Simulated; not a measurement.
# AlH9N2Si: a barrier at many levels of theory

Aim: the barrier and energy of one elementary step (Al1–H6 formed, Si2–H5 formed, Al1–Si2 broken, H5–H6 broken) from LDA up to coupled cluster, on fixed structures, to see where each rung fails.

Program: an electronic-structure code, Gaussian basis. Level of theory: single points in def2-TZVPP on PBE0-D4/def2-TZVP structures. These are calculated values, not measurements.

Levels: SPW92, PBE-D4, BLYP-D4, r2SCAN-D4, B97M-V, PBE0-D4, B3LYP-D4, r2SCAN0-D4, BHLYP-D4, CAM-B3LYP-D4, wB97X-V, wB97M-V, B2PLYP, PBE-QIDH, RPA on PBE, Hartree-Fock, MP2, CCSD, CCSD(T). The reference is CCSD(T) at the basis limit, from triple and quadruple zeta. Zero-point energies come from PBE0-D4 vibrations.

Correlated methods freeze the cores. B3LYP uses VWN-RPA correlation. B2PLYP carries no dispersion term here.

23 further runs of the same task are left out: 23 set aside as unsound or not needed.

### Step 1. Start, saddle and end, as given

Charge 0, multiplicity 1. The folders r, ts and p hold the start, the saddle and the end; their coordinates stand in the first inputs.

```csv
pair,r (Å),ts (Å),p (Å)
Al1–H6,3.274,1.731,1.580
Si2–H5,3.918,1.918,1.493
Al1–Si2,2.445,2.669,3.414
H5–H6,0.748,1.097,2.838
```

### Step 2. wB97M-V/def2-TZVPP

Input file r/in.yaml:

```yaml
crystal:
  periodic: [false, false, false]
  atoms:
    - {symbol: Al, position_ang: [-0.241513, -0.697356, -0.014163]}
    - {symbol: Si, position_ang: [1.753934, 0.361692, 0.920160]}
    - {symbol: N, position_ang: [-1.344765, -1.624301, 1.014146]}
    - {symbol: N, position_ang: [-0.597851, -0.509607, -1.739717]}
    - {symbol: H, position_ang: [-0.628654, 3.030160, -0.677534]}
    - {symbol: H, position_ang: [-0.786439, 2.375992, -1.003763]}
    - {symbol: H, position_ang: [2.581338, 1.005297, -0.141326]}
    - {symbol: H, position_ang: [1.405726, 1.427330, 1.904801]}
    - {symbol: H, position_ang: [2.635874, -0.607533, 1.633733]}
    - {symbol: H, position_ang: [-2.187370, -2.088477, 0.716316]}
    - {symbol: H, position_ang: [-1.208822, -1.759618, 2.002371]}
    - {symbol: H, position_ang: [0.007999, -0.024745, -2.381412]}
    - {symbol: H, position_ang: [-1.389357, -0.888732, -2.233712]}
basis:
  gaussian: {orbitals: def2-TZVPP}
hamiltonian: {xc: {name: wB97M-V}}
```

Input file ts/in.yaml:

```yaml
crystal:
  periodic: [false, false, false]
  atoms:
    - {symbol: Al, position_ang: [-0.685877, -0.081084, -0.339113]}
    - {symbol: Si, position_ang: [1.587750, 0.663274, 0.843449]}
    - {symbol: N, position_ang: [-1.464139, -1.002150, 0.955164]}
    - {symbol: N, position_ang: [-0.500651, -0.591374, -2.022866]}
    - {symbol: H, position_ang: [-0.005101, 1.401470, 0.071494]}
    - {symbol: H, position_ang: [-0.959607, 1.626264, -0.420553]}
    - {symbol: H, position_ang: [2.593385, 1.450212, 0.077397]}
    - {symbol: H, position_ang: [1.541753, 1.183527, 2.239408]}
    - {symbol: H, position_ang: [2.078061, -0.748550, 0.910394]}
    - {symbol: H, position_ang: [-2.397144, -1.374079, 0.886119]}
    - {symbol: H, position_ang: [-1.133474, -1.065276, 1.902714]}
    - {symbol: H, position_ang: [-0.496380, 0.035982, -2.809131]}
    - {symbol: H, position_ang: [-0.158474, -1.498115, -2.294578]}
basis:
  gaussian: {orbitals: def2-TZVPP}
hamiltonian: {xc: {name: wB97M-V}}
```

Input file p/in.yaml:

```yaml
crystal:
  periodic: [false, false, false]
  atoms:
    - {symbol: Al, position_ang: [-1.279387, 0.176017, -0.595710]}
    - {symbol: Si, position_ang: [1.728077, 0.637998, 0.953413]}
    - {symbol: N, position_ang: [-1.211775, -0.732747, 0.930659]}
    - {symbol: N, position_ang: [-0.710551, -0.590665, -2.086388]}
    - {symbol: H, position_ang: [0.811927, 1.327955, -0.001878]}
    - {symbol: H, position_ang: [-1.939890, 1.610478, -0.634190]}
    - {symbol: H, position_ang: [3.051609, 1.311593, 0.847556]}
    - {symbol: H, position_ang: [1.218759, 0.781255, 2.336717]}
    - {symbol: H, position_ang: [1.880771, -0.785015, 0.571486]}
    - {symbol: H, position_ang: [-0.912526, -1.688192, 1.035660]}
    - {symbol: H, position_ang: [-1.606386, -0.399400, 1.794881]}
    - {symbol: H, position_ang: [-0.732523, -0.143857, -2.988016]}
    - {symbol: H, position_ang: [-0.298002, -1.505317, -2.164290]}
basis:
  gaussian: {orbitals: def2-TZVPP}
hamiltonian: {xc: {name: wB97M-V}}
```

The command line of these runs was not kept.

After this run come: CCSD(T)/def2-TZVPP; MP2/def2-QZVPP; Vibrations of the start structure; Vibrations of the end structure.

Q: Predict the outcome of this session. Wanted: barrier, CCSD(T)/CBS; reverse barrier, CCSD(T)/CBS; step energy, CCSD(T)/CBS; barrier with zero-point energy; step energy with zero-point energy; imaginary mode at the saddle; largest T1 diagnostic.

**Answer**, as computed:

```
                          quantity          value
              barrier, CCSD(T)/CBS  38.7 kcal/mol
      reverse barrier, CCSD(T)/CBS  43.1 kcal/mol
          step energy, CCSD(T)/CBS  -4.4 kcal/mol
    barrier with zero-point energy  39.3 kcal/mol
step energy with zero-point energy  -2.3 kcal/mol
      imaginary mode at the saddle     1160i cm⁻¹
             largest T1 diagnostic          0.012
```

**Reading.** The functionals run from B2PLYP, off by -0.4 kcal/mol, to SPW92, off by -15.2 kcal/mol, against CCSD(T)/CBS. wB97X-V is as near within the digits shown. Mean unsigned error by rung: LDA 15.2, GGA 6.2, meta-GGA 7.3, hybrid 3.4, range-separated hybrid 1.2, double hybrid 1.1 kcal/mol. PBE-D4 gives a barrier 8.0 kcal/mol too low, outside chemical accuracy (1 kcal/mol). Every functional without exact exchange puts the barrier too low, the usual mark of self-interaction error, which favours the spread-out density of a saddle. The barrier rises with the share of exact exchange, from BLYP-D4 through B3LYP-D4 to BHLYP-D4 (-4.4, -2.8, +0.6 kcal/mol). Hartree-Fock, with no correlation, is off by +10.6 kcal/mol. Zero-point motion raises the barrier by 0.6 kcal/mol.

Timing: 135 of the runs behind this (inputs of 2 to 13 atoms) needed 0.1 s to 5.2 min of wall time each (median 3.1 s), on 4 threads (processor not recorded). Among them: BLYP-D4/def2-TZVPP (7 runs, 2 to 13 atoms), 0.1 to 2.7 s each; PBE0-D4/def2-TZVPP (7 runs, 2 to 13 atoms), 0.1 to 6 s each; CAM-B3LYP-D4/def2-TZVPP (7 runs, 2 to 13 atoms), 0.15 to 5.5 s each; B97M-V/def2-TZVPP (7 runs, 2 to 13 atoms), 0.2 to 10 s each; MP2/def2-QZVPP (5 runs, 8 to 13 atoms), 6 to 26 s each; PBE0-D4/def2-TZVP (2 runs, 13 atoms), 79 s to 3.7 min each. This isn't a like-for-like benchmark. The program was a development build.
